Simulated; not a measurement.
# In3GaN2: what a guessed cell relaxes into, part 3 of 3

The task: take a trial cell of In3GaN2 to zero force and stress.

DFT PBE, scalar-relativistic, plane waves, PAW. Earlier steps stand in the parts before.

## 6. Relaxation on the finer mesh

The end of the coarse run is made exact in the group found at a tolerance of 0.06 Å and reduced to its primitive cell.

Contents of input.yaml:

```yaml
crystal:
  lattice:
    - [-3.0963341273, 3.0963341273, 4.0239805386]
    - [3.0963341273, -3.0963341273, 4.0239805386]
    - [3.0963341273, 3.0963341273, -4.0239805386]
  atoms:
    - { symbol: In, position: [0.0, 0.0, 0.0] }
    - { symbol: In, position: [0.5, 0.0, 0.5] }
    - { symbol: In, position: [0.0, 0.5, 0.5] }
    - { symbol: Ga, position: [0.5, 0.5, 0.0] }
    - { symbol: "N", position: [0.75, 0.25, 0.5] }
    - { symbol: "N", position: [0.25, 0.75, 0.5] }
basis:
  ecutwfc: 420
kpoints:
  mp_grid: { grid: [8, 8, 8] }
hamiltonian:
  xc: pbe
scf:
  occupations: { method: gaussian, width: 0.1 }
output:
  forces: true
  stress: true
  eigenvalues: true
relax:
  adjacent_minimum: "off"
  f_tol: 0.01
  max_steps: 80
  cell: { stress_tol: 0.05 }
```

Started as:

```console
$ dft run input.yaml --threads 1 --pin off --max-ram 2560MiB --backend cpu --events-out ev --progress --plain --runs-dir out
```

Log:

```text
Warning: RAYON_NUM_THREADS=1 ignored (pool sized by the plan → 1); use --threads N
Engine: dft, aarch64-unknown-linux-gnu
Pseudopotentials: kind: paw
Pseudopotential: In, paw, valence charge 13, recommended cutoff 420 eV (normal), In.paw
Pseudopotential: Ga, paw, valence charge 13, recommended cutoff 420 eV (normal), Ga.paw
Pseudopotential: N, paw, valence charge 5, recommended cutoff 420 eV (normal), N.paw
Functional definition: PBE
  parameter kappa = 0.804
  parameter beta = 0.06672455060314922
  exchange = pbe_x(kappa = kappa, mu = beta*pi^2/3)
  correlation = pbe_c(beta = beta)
Crystal: 6 atoms, lattice volume = 154.316 Å³
Basis set: ecut = 420 eV, 3005 PW (Γ), exchange–correlation on 80×80×80 points (8 copies of the dense FFT grid, shifted against one another)
Bands: 38, of which v1, the nominal top of the filled ones, is band 31 counted from 1 (30 counted from 0)
Symmetry: 16 space group operations
Space group: I4/mmm (ITA 139), of the structure as read, at distance tolerance 5.4e-5 Å
k-points: 59 of 512
Non-local potential: In, projectors of the file, l = 0: 2, l = 1: 2, l = 2: 2, l = 3: 2
Non-local potential: Ga, projectors of the file, l = 0: 2, l = 1: 2, l = 2: 3, l = 3: 1
Non-local potential: N, projectors of the file, l = 0: 2, l = 1: 2, l = 2: 1
PAW form: soft (Blöchl's): semilocal exchange-correlation on the pseudo side does not see the compensation charge
PAW one-centre angular grid: In, 590 points (default); XC on 64 Gauss nodes
PAW one-centre angular grid: Ga, 590 points (default); XC on 64 Gauss nodes
PAW one-centre angular grid: N, 110 points (default); XC on 64 Gauss nodes
Initial density: superposition of atomic densities (neutral atoms: chi_scale 0, normalization atom), corrected by the library's trained network
Initial wavefunctions: pseudopotential atomic-orbital guess
Functional: x = pbe(κ = 0.804, μ = 0.2195149727645171), c = pbe(β = 0.06672455060314922)
SCF iter   1: F=—  HF=-21338.063312 eV  |F-HF|=—  |Δ(HF+E_count)|=         —  Δρ=8.11e-3  dr2=2.05e-1  ethr=1.77e-3  ⟨swp⟩=6.7  Hψ=8882  notcnv=0
preconditioner: auto → LDOS  [metal: Δε(μ)=0.030 eV  Ē_g=13.515 eV  σ=0.100 eV  W_gap=0.17  n_scr=26 (ndim 8)  ℏωp=23.5 eV  f_vac=0.034  D(μ)=2.84/eV (n_scr^D=14)  β→1.0]
SCF iter   2: F=—  HF=-21338.036861 eV  |F-HF|=—  |Δ(HF+E_count)|=   2.65e-2  Δρ=2.44e-3  dr2=1.04e-2  ethr=3.30e-4  ⟨swp⟩=2.0  Hψ=3198  notcnv=0  defer=69
SCF iter   3: F=—  HF=-21338.036275 eV  |F-HF|=—  |Δ(HF+E_count)|=   5.86e-4  Δρ=4.79e-4  dr2=4.41e-4  ethr=1.68e-5  ⟨swp⟩=2.8  Hψ=3760  notcnv=0  defer=69
SCF iter   4: F=—  HF=-21338.036306 eV  |F-HF|=—  |Δ(HF+E_count)|=   3.10e-5  Δρ=3.41e-4  dr2=1.13e-4  ethr=7.12e-7  ⟨swp⟩=2.0  Hψ=3879  notcnv=0  defer=69
SCF iter   5: F=—  HF=-21338.036203 eV  |F-HF|=—  |Δ(HF+E_count)|=   1.03e-4  Δρ=5.20e-5  dr2=3.74e-6  ethr=1.82e-7  ⟨swp⟩=2.0  Hψ=3817  notcnv=0  defer=69
SCF iter   6: F=—  HF=-21338.036188 eV  |F-HF|=—  |Δ(HF+E_count)|=   1.55e-5  Δρ=2.11e-5  dr2=6.75e-7  ethr=6.03e-9  ⟨swp⟩=2.0  Hψ=3564  notcnv=0  defer=69
SCF iter   7: F=-21338.036188 eV  HF=-21338.036188 eV  |F-HF|=2.01e-8  |Δ(HF+E_count)|=   3.40e-8  Δρ=4.32e-6  dr2=2.20e-8  ethr=1.61e-10  ⟨swp⟩=8.0  Hψ=10932  notcnv=0
SCF 1 converged in 7 iterations: F = -21338.036188 eV  dr2 = 2.20e-8
relax step   1: F+E_penalty+E_count = -21338.03618795 eV  Δ(F+E_penalty+E_count) = +0.000e0 eV  max|allowed force component| = 8.095e-18 eV/Å  Δτ_max = 0.0000 Å  P = +0.128 GPa  Ω = 154.316 Å³  (7 SCF iters, dr2 threshold 1.00e-7 eV, accepted)
Crystal: 6 atoms, lattice volume = 154.455 Å³
Initial density: handed on by an earlier stage of this run
Initial wavefunctions: those handed on with the density
iter 1 solved again at ethr=5.02e-7 eV; its pass at ethr=3.10e-3 eV (dr2=3.11e-4 eV) is discarded
SCF iter   1: F=—  HF=-21338.036427 eV  |F-HF|=—  |Δ(HF+E_count)|=         —  Δρ=3.66e-4  dr2=3.19e-4  ethr=5.02e-7  ⟨swp⟩=2.4  Hψ=10482  notcnv=0
preconditioner: auto → LDOS  [metal: Δε(μ)=0.027 eV  Ē_g=13.465 eV  σ=0.100 eV  W_gap=0.15  n_scr=26 (ndim 8)  ℏωp=23.5 eV  f_vac=0.037  D(μ)=2.69/eV (n_scr^D=14)  β→1.0]
SCF iter   2: F=—  HF=-21338.036371 eV  |F-HF|=—  |Δ(HF+E_count)|=   5.65e-5  Δρ=1.25e-4  dr2=2.70e-5  ethr=5.02e-7  ⟨swp⟩=2.0  Hψ=2889  notcnv=0
SCF iter   3: F=-21338.036368 eV  HF=-21338.036368 eV  |F-HF|=2.15e-7  |Δ(HF+E_count)|=   2.89e-6  Δρ=1.26e-5  dr2=2.35e-7  ethr=6.31e-10  ⟨swp⟩=4.6  Hψ=10529  notcnv=0
SCF 2 converged in 3 iterations: F = -21338.036368 eV  dr2 = 2.35e-7
relax step   2: F+E_penalty+E_count = -21338.03636787 eV  Δ(F+E_penalty+E_count) = -1.799e-4 eV  max|allowed force component| = 6.650e-18 eV/Å  Δτ_max = 0.0000 Å  P = +0.038 GPa  Ω = 154.455 Å³  energy of the carried Pulay correction = -1.067e-4 eV  (3 SCF iters, dr2 threshold 3.91e-7 eV, accepted)
Crystal: 6 atoms, lattice volume = 154.462 Å³
iter 1 solved again at ethr=2.22e-7 eV; its pass at ethr=3.10e-3 eV (dr2=1.37e-4 eV) is discarded
SCF iter   1: F=—  HF=-21338.036462 eV  |F-HF|=—  |Δ(HF+E_count)|=         —  Δρ=2.43e-4  dr2=1.42e-4  ethr=2.22e-7  ⟨swp⟩=2.3  Hψ=10561  notcnv=0
preconditioner: auto → LDOS  [metal: Δε(μ)=0.031 eV  Ē_g=13.463 eV  σ=0.100 eV  W_gap=0.17  n_scr=26 (ndim 8)  ℏωp=23.5 eV  f_vac=0.037  D(μ)=2.68/eV (n_scr^D=14)  β→1.0]
SCF iter   2: F=—  HF=-21338.036449 eV  |F-HF|=—  |Δ(HF+E_count)|=   1.34e-5  Δρ=8.29e-5  dr2=1.10e-5  ethr=2.22e-7  ⟨swp⟩=2.0  Hψ=2888  notcnv=0
SCF iter   3: F=—  HF=-21338.036426 eV  |F-HF|=—  |Δ(HF+E_count)|=   2.22e-5  Δρ=1.99e-5  dr2=3.95e-7  ethr=1.77e-8  ⟨swp⟩=2.0  Hψ=4070  notcnv=0
SCF iter   4: F=—  HF=-21338.036426 eV  |F-HF|=—  |Δ(HF+E_count)|=   3.01e-7  Δρ=7.00e-6  dr2=6.47e-8  ethr=8.28e-11  ⟨swp⟩=6.1  Hψ=9630  notcnv=0
SCF iter   5: F=-21338.036426 eV  HF=-21338.036426 eV  |F-HF|=1.20e-10  |Δ(HF+E_count)|=   1.47e-8  Δρ=1.75e-6  dr2=4.31e-9  ethr=8.28e-11  ⟨swp⟩=4.0  Hψ=7872  notcnv=0
SCF 3 converged in 5 iterations: F = -21338.036426 eV  dr2 = 4.31e-9
relax step   3: F+E_penalty+E_count = -21338.03642610 eV  Δ(F+E_penalty+E_count) = -5.823e-5 eV  max|allowed force component| = 3.759e-18 eV/Å  Δτ_max = 0.0000 Å  P = -0.004 GPa  Ω = 154.462 Å³  energy of the carried Pulay correction = -9.786e-5 eV  (5 SCF iters, dr2 threshold 5.14e-8 eV, accepted)
Initial wavefunctions: pseudopotential atomic-orbital guess (no wavefunctions were taken with the density)
iter 1 solved again at ethr=6.38e-8 eV; its pass at ethr=3.10e-3 eV (dr2=3.96e-5 eV) is discarded
SCF iter   1: F=—  HF=-21338.036540 eV  |F-HF|=—  |Δ(HF+E_count)|=         —  Δρ=4.98e-6  dr2=7.34e-9  ethr=6.38e-8  ⟨swp⟩=3.0  Hψ=15310  notcnv=0
eigensolver tolerance schedule: the retry pair's looser diagonalisation over-reported the residual by 5394.05 of it (diagonalisation noise at 0.12 of the residual, at the tolerance the schedule requests for it); recorded, not acted on — ethr = c·dr2/N_el stays at c = 1.0e-1
preconditioner: auto → LDOS  [metal: Δε(μ)=0.032 eV  Ē_g=13.462 eV  σ=0.100 eV  W_gap=0.18  n_scr=26 (ndim 8)  ℏωp=23.5 eV  f_vac=0.037  D(μ)=2.68/eV (n_scr^D=14)  β→1.0]
SCF iter   2: F=—  HF=-21338.036531 eV  |F-HF|=—  |Δ(HF+E_count)|=   9.21e-6  Δρ=9.95e-7  dr2=1.44e-9  ethr=1.18e-11  ⟨swp⟩=3.0  Hψ=4526  notcnv=0
SCF iter   3: F=—  HF=-21338.036531 eV  |F-HF|=—  |Δ(HF+E_count)|=  6.18e-11  Δρ=5.18e-7  dr2=2.91e-10  ethr=2.32e-12  ⟨swp⟩=2.0  Hψ=4029  notcnv=0
SCF iter   4: F=-21338.036531 eV  HF=-21338.036531 eV  |F-HF|=3.64e-11  |Δ(HF+E_count)|=  1.20e-10  Δρ=1.83e-7  dr2=4.67e-11  ethr=1.00e-12  ⟨swp⟩=5.8  Hψ=9096  notcnv=0
SCF 4 converged in 4 iterations: F = -21338.036531 eV  dr2 = 4.67e-11
relax step   4: F+E_penalty+E_count = -21338.03653064 eV  Δ(F+E_penalty+E_count) = -1.045e-4 eV  max|allowed force component| = 1.446e-18 eV/Å  Δτ_max = 0.0000 Å  P = -0.004 GPa  Ω = 154.462 Å³  stress off target by 5.08e-3 GPa  SCF on the basis re-selected at this cell (its energy is not comparable with the rows above)  (4 SCF iters)
basis re-selected at this cell: Δ(F+E_penalty+E_count) = -1.045e-4 eV, ΔP = +0.001 GPa vs the last step (what re-selecting the basis moved, of the pressure what is left beyond the Pulay correction that the steps carried, after the strain that the cell walked since its last selection, with what the two solves' SCF thresholds leave and, on support functions, any second-order correction that the steps lacked; it is no measure of the basis error at this ecutwfc). This SCF's stress stands 5.08e-3 GPa from its target on what of the cell is left free (relax.cell.stress_tol is 5.00e-2 GPa) and its largest allowed force component is 1.45e-18 eV/Å (relax.f_tol is 1.00e-2 eV/Å): within both
SCF converged after 4 iterations
Free energy (F): -21338.036531 eV
Harris-Foulkes:  -21338.036531 eV  (|F-HF|=3.64e-11)
Internal energy: -21338.023117 eV  (E = F + TS)
E sigma→0 (E₀):  -21338.029824 eV
Entropy (-TS):   -0.013414 eV (-2.236 meV/atom)
Fermi energy:    5.798631 eV
--- Per-component energies (eV) ---
  E_band       = -339.409915
  E_kinetic    = 1086.189304
  E_local      = -6737.616020  (includes V_loc(G=0)·N_el)
  E_nonlocal   = 1614.596271
  E_hartree    = 2769.593895
  E_xc         = -829.881143
  E_vxc        = -500.419811  (∫ρ·V_xc dr)
  E_paw        = -14696.785811  (= ΣΔE_a)
  E_vpaw       = -1341.347629  (= ΣTr[D̂ρ^β])
  E_aug_tail   = 0.000139  (compensation charges beyond the density's cutoff)
  E_ewald      = -4544.119753
  E_smearing   = -0.013414  (= −TS)
  E_closure    = 0.000000  (closes the sum)
  Σ components = -21338.036531   (vs F -21338.036531, Δ=0.00e0)
--- Forces (eV/Å), atoms counted from 1 ---
  atom   1  In    -0.00000000     0.00000000     0.00000000
  atom   2  In     0.00000000     0.00000000    -0.00000000
  atom   3  In     0.00000000     0.00000000    -0.00000000
  atom   4  Ga     0.00000000     0.00000000    -0.00000000
  atom   5  N     -0.00000000     0.00000000     0.00000000
  atom   6  N      0.00000000    -0.00000000     0.00000000
  max |Σ_I F_I| component: 1.73e-18 eV/Å
--- Stress (GPa, compression-positive) ---
       -0.005078      -0.000000      -0.000000
       -0.000000      -0.005078       0.000000
        0.000000       0.000000      -0.000619
  P = ⅓ Tr σ = -0.0036 GPa (-0.036 kbar)
--- Band table (eV; the first three rows and the last of 59) ---
  k-point 0: bands = ["-10.2171", "-9.6113", "-9.5844", "-9.5789", "-9.5789", "-9.5398", "-9.2499", "-9.1338", "-9.0549", "-9.0534", "-9.0534", "-8.9126", "-8.5948", "-8.5558", "-8.5465", "-8.4729", "-8.4729", "-8.4460", "-8.4025", "-8.4025", "-7.2675", "-6.0035", "-0.2543", "0.0536", "1.8089", "2.0285", "3.7285", "3.7285", "4.2021", "4.2021", "4.6409", "4.6409", "6.4883", "7.0141", "7.8872", "7.8872", "9.4872", "10.3962"]
  k-point 1: bands = ["-10.2156", "-9.6102", "-9.5797", "-9.5786", "-9.5784", "-9.5386", "-9.2310", "-9.1260", "-9.0514", "-9.0506", "-9.0491", "-8.9180", "-8.5997", "-8.5594", "-8.5513", "-8.4757", "-8.4737", "-8.4694", "-8.4050", "-8.4036", "-7.2710", "-5.9750", "-0.2780", "-0.0845", "1.5217", "2.0433", "3.6330", "3.7885", "4.5068", "4.5551", "4.7107", "4.7386", "6.3518", "6.6732", "7.9271", "8.3863", "9.5109", "10.4431"]
  k-point 2: bands = ["-10.2119", "-9.6075", "-9.5780", "-9.5773", "-9.5680", "-9.5358", "-9.1786", "-9.1065", "-9.0465", "-9.0437", "-9.0342", "-8.9333", "-8.6123", "-8.5681", "-8.5635", "-8.5304", "-8.4826", "-8.4756", "-8.4107", "-8.4062", "-7.2793", "-5.9030", "-0.3651", "-0.3453", "1.0522", "2.0793", "3.4237", "3.9378", "4.2524", "4.8904", "5.4508", "5.4944", "6.0111", "7.0483", "8.0411", "8.9521", "9.5709", "10.2178"]
  k-point 58: bands = ["-10.2007", "-9.6155", "-9.5808", "-9.5782", "-9.5782", "-9.5394", "-9.2086", "-9.1752", "-9.0537", "-9.0508", "-9.0508", "-8.9356", "-8.6044", "-8.5574", "-8.5448", "-8.4694", "-8.4694", "-8.4502", "-8.4047", "-8.4047", "-7.3415", "-5.6142", "-1.9734", "0.9447", "2.1782", "2.3370", "2.3370", "3.4274", "5.1148", "5.1148", "5.3695", "5.5878", "6.5979", "6.5979", "6.7700", "6.7700", "10.1677", "11.1988"]
--- Relaxed structure (3 steps of the walk, 3 accepted, 1 SCFs on fresh bases) ---
  F+E_penalty+E_count = -21338.03653064 eV   max|allowed force component| = 1.446e-18 eV/Å   (the final SCF, on the basis selected at the relaxed cell)
  cell:  # Å, volume = 154.4621 Å³
    - [-3.0950758558764337, 3.0950758558764337, 4.031061970679051]
    - [3.0950758558764337, -3.0950758558764337, 4.031061970679051]
    - [3.0950758558764337, 3.0950758558764337, -4.031061970679051]
  atoms:
    - { symbol: In, position: [5.5393321629485937e-36, 4.0815120047947644e-36, -9.111375988461434e-37] }
    - { symbol: In, position: [0.49999999999999994, 1.2808306604403725e-35, 0.49999999999999994] }
    - { symbol: In, position: [4.494070886345094e-36, 0.49999999999999994, 0.49999999999999994] }
    - { symbol: Ga, position: [0.49999999999999994, 0.49999999999999994, 2.583070764376414e-35] }
    - { symbol: N, position: [0.7499999999999999, 0.25, 0.49999999999999994] }
    - { symbol: N, position: [0.25, 0.7499999999999999, 0.49999999999999994] }
```

It took 83 s on 1 thread of Arm Neoverse V1, shared host; peak memory 0.57 GiB.

Step by step:

```csv
step,E - E(step 1) (eV/cell),largest force component (eV/Å),pressure (GPa),volume (Å³)
1,0.0000,0.0000,0.13,154.32
2,-0.0002,0.0000,0.04,154.45
3,-0.0002,0.0000,0.00,154.46
4,-0.0003,0.0000,0.00,154.46
```

Step 1 is the start. Step 4 repeats the geometry before it on a plane-wave basis chosen anew for that cell, so its energy need not be comparable with the rows above.

Lengths and angles in the start's conventional setting:

|  | before | after | change |
| --- | --- | --- | --- |
| a (Å) | 6.193 | 6.190 | 0.0 % |
| b (Å) | 6.193 | 6.190 | 0.0 % |
| c (Å) | 8.048 | 8.062 | +0.2 % |
| volume (Å³/atom) | 25.72 | 25.74 | +0.1 % |
| shortest distance (Å) | 2.012 | 2.016 | +0.2 % |
| space group (0.01 Å) | I4/mmm | I4/mmm | same |

Forces and stress were held to the start's 16 operations: a distortion of lower symmetry was not tested.

## 7. Summary of results

This closing draws on all 3 parts. Changes of volume or cell count from the first structure of part 1.

| quantity | value |
| --- | --- |
| symmetry at the end (tolerance 0.05 Å) | space group I4/mmm (No. 139) |
| conventional cell | a = 6.190 Å, b = 6.190 Å, c = 8.062 Å, α = 90.00°, β = 90.00°, γ = 90.00° |
| volume | 25.74 Å³/atom |
| energy over the elements (uncorrected; H, N, O, F and Cl as molecules) | +1.09 eV/atom |
| gap on the mesh | none (metal) |

**Reading.** The space group I4/mmm (No. 139) is kept, and the volume per atom grows by 26.9 % from the first guess. With a positive formation energy it can't be a ground state. No finished test with a distortion of lower symmetry is shown, so the end may be a saddle point. A spin-polarised run here lost its starting moments, which speaks against magnetism, though one start doesn't rule it out. Other magnetic orders were not searched.
